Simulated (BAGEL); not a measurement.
**HF/3-21G (density fitting with qzvpp-jkfit) run of BBrCl2 (BCl2Br)**

What is the vertical singlet–triplet gap of BBrCl2 (BCl2Br) at HF/3-21G (density fitting with qzvpp-jkfit)? 

The calculation is run with BAGEL 1.2.2.

2 further runs of the same task are left out: 2 set aside as unsound or not needed.

## (1) Starting point

The species is BBrCl2 (4 atoms), meant as a singlet with charge 0. SMILES: `ClB(Cl)Br`. The shape is that of a GFN2-xTB optimisation.

Bond lengths: B1–Cl2 1.722 Å, B1–Cl3 1.723 Å, B1–Br4 1.882 Å. Angles: Cl2–B1–Cl3 120.2°, Cl2–B1–Br4 119.7°, Cl3–B1–Br4 120.1°.

## (2) A single-point energy at HF/3-21G (density fitting with qzvpp-jkfit)

input.json reads:

```json
{ "bagel": [

{
  "title": "molecule",
  "basis": "3-21g",
  "df_basis": "qzvpp-jkfit",
  "angstrom": "true",
  "geometry": [
    { "atom": "B", "xyz": [    0.019750,    0.036240,    0.011240 ] },
    { "atom": "Cl", "xyz": [    1.741900,    0.003890,    0.020350 ] },
    { "atom": "Cl", "xyz": [   -0.819510,    1.540610,   -0.008590 ] },
    { "atom": "Br", "xyz": [   -0.942150,   -1.580750,   -0.022990 ] }
  ]
},
{ "title": "hf" },
{ "title": "print", "file": "orbitals.molden", "orbitals": "true" }

]}
```

On the command line:

```bash
BAGEL_NUM_THREADS=1 BAGEL input.json > input.out
```

Output:

```text
* using 1 threads per process

  ===============================================================
  ===============================================================

  *** Geometry ***

  { "atom" : "B", "xyz" : [      0.037322,      0.068484,      0.021241 ] },
  { "atom" : "Cl", "xyz" : [      3.291714,      0.007351,      0.038456 ] },
  { "atom" : "Cl", "xyz" : [     -1.548649,      2.911331,     -0.016233 ] },
  { "atom" : "Br", "xyz" : [     -1.780405,     -2.987185,     -0.043445 ] },

  Number of auxiliary basis functions:      597

  Since a DF basis is specified, we compute 2- and 3-index integrals:
    o Being stored without compression. Storage requirement is 0.016 GB

  Number of basis functions:       57
  Number of electrons      :       74

    * METHOD: MOLECULE                             0.73

  *** RHF ***

  === Nuclear Repulsion ===
   354.4320859521

      * DIIS with orbital gradients will be used.

  === RHF iteration (3-21g) ===
      0      -3499.19384601          0.01222342           0.20
      1      -3499.25737116          0.00643067           0.17
      2      -3499.27347499          0.00070189           0.19
      3      -3499.27387567          0.00004582           0.16
      4      -3499.27387822          0.00001509           0.12
      5      -3499.27387847          0.00000486           0.14
      6      -3499.27387849          0.00000114           0.13
      7      -3499.27387849          0.00000020           0.17
      8      -3499.27387849          0.00000007           0.16
      9      -3499.27387849          0.00000003           0.16
     10      -3499.27387849          0.00000001           0.14
    * SCF iteration converged.

    * Permanent dipole moment:
           (    0.123902,     0.203184,    -0.010013) a.u.

    * METHOD: HF                                   2.23

    * METHOD: PRINT                                0.01

  ===============================================================
```

It took 3.6 s on 1 thread of Intel Xeon at 2.50GHz (Skylake/Cascade Lake), shared host.

## (3) The triplet

calc.json reads:

```json
{ "bagel" : [

{
  "title" : "molecule",
  "basis" : "3-21g",
  "df_basis" : "qzvpp-jkfit",
  "angstrom" : true,
  "geometry" : [
    { "atom" : "B", "xyz" : [       0.019750,       0.036240,       0.011240 ] },
    { "atom" : "Cl", "xyz" : [       1.741900,       0.003890,       0.020350 ] },
    { "atom" : "Cl", "xyz" : [      -0.819510,       1.540610,      -0.008590 ] },
    { "atom" : "Br", "xyz" : [      -0.942150,      -1.580750,      -0.022990 ] }
  ]
},

{
  "title" : "uhf",
  "charge" : 0,
  "nopen" : 2
},

{
  "title" : "print",
  "file" : "orbitals.molden",
  "orbitals" : true
}

]}
```

On the command line:

```bash
BAGEL_NUM_THREADS=1 BAGEL calc.json > calc.out
```

Output:

```text
* using 1 threads per process

  ===============================================================
  ===============================================================

  *** Geometry ***

  { "atom" : "B", "xyz" : [      0.037322,      0.068484,      0.021241 ] },
  { "atom" : "Cl", "xyz" : [      3.291714,      0.007351,      0.038456 ] },
  { "atom" : "Cl", "xyz" : [     -1.548649,      2.911331,     -0.016233 ] },
  { "atom" : "Br", "xyz" : [     -1.780405,     -2.987185,     -0.043445 ] },

  Number of auxiliary basis functions:      597

  Since a DF basis is specified, we compute 2- and 3-index integrals:
    o Being stored without compression. Storage requirement is 0.016 GB

  Number of basis functions:       57
  Number of electrons      :       74

    * METHOD: MOLECULE                             0.70

  *** Open-shell HF ***

  === Nuclear Repulsion ===
   354.4320859521

      * DIIS with orbital gradients will be used.

  === UHF iteration (3-21g) ===
      0      -3499.01624268          0.01497655           0.27
      1      -3499.06223798          0.00643991           0.28
      2      -3499.07136383          0.00281502           0.35
      3      -3499.07414663          0.00135018           0.34
      4      -3499.07651452          0.00066695           0.36
      5      -3499.07728132          0.00017135           0.33
      6      -3499.07733575          0.00005920           0.33
      7      -3499.07733952          0.00002687           0.33
      8      -3499.07734167          0.00000890           0.32
      9      -3499.07734183          0.00000639           0.35
     10      -3499.07734191          0.00000425           0.31
     11      -3499.07734195          0.00000218           0.36
     12      -3499.07734196          0.00000089           0.38
     13      -3499.07734196          0.00000059           0.34
     14      -3499.07734196          0.00000037           0.37
     15      -3499.07734196          0.00000017           0.41
     16      -3499.07734196          0.00000009           0.38
     17      -3499.07734196          0.00000005           0.32
     18      -3499.07734196          0.00000003           0.37
     19      -3499.07734196          0.00000002           0.31
     20      -3499.07734196          0.00000001           0.34
     21      -3499.07734196          0.00000001           0.31
     22      -3499.07734196          0.00000001           0.36
     23      -3499.07734196          0.00000001           0.37
    * SCF iteration converged.

    * S^2 (UHF) is 2.0134

    * Permanent dipole moment:
           (    1.158844,     1.944661,     0.053695) a.u.

    * METHOD: UHF                                  8.68

    * METHOD: PRINT                                0.01

  ===============================================================
```

Wall time 10 s (1 thread of Intel Xeon at 2.50GHz (Skylake/Cascade Lake), shared host).

## (4) Results

At HF/3-21G (density fitting with qzvpp-jkfit):

| quantity | value |
| --- | --- |
| singlet: total energy | -3499.27388 Eh |
| singlet: dipole moment | 0.61 D |
| singlet: HOMO energy | -11.84 eV |
| singlet: LUMO energy | 1.62 eV |
| singlet: HOMO–LUMO gap | 13.47 eV |
| triplet: total energy | -3499.07734 Eh |
| triplet: dipole moment | 5.76 D |
| triplet: ⟨S²⟩ | 2.013 |
| vertical energy of the triplet above the singlet | 5.348 eV |

**Reading.** At this shape the triplet lies 5.35 eV (123 kcal/mol) above the singlet.
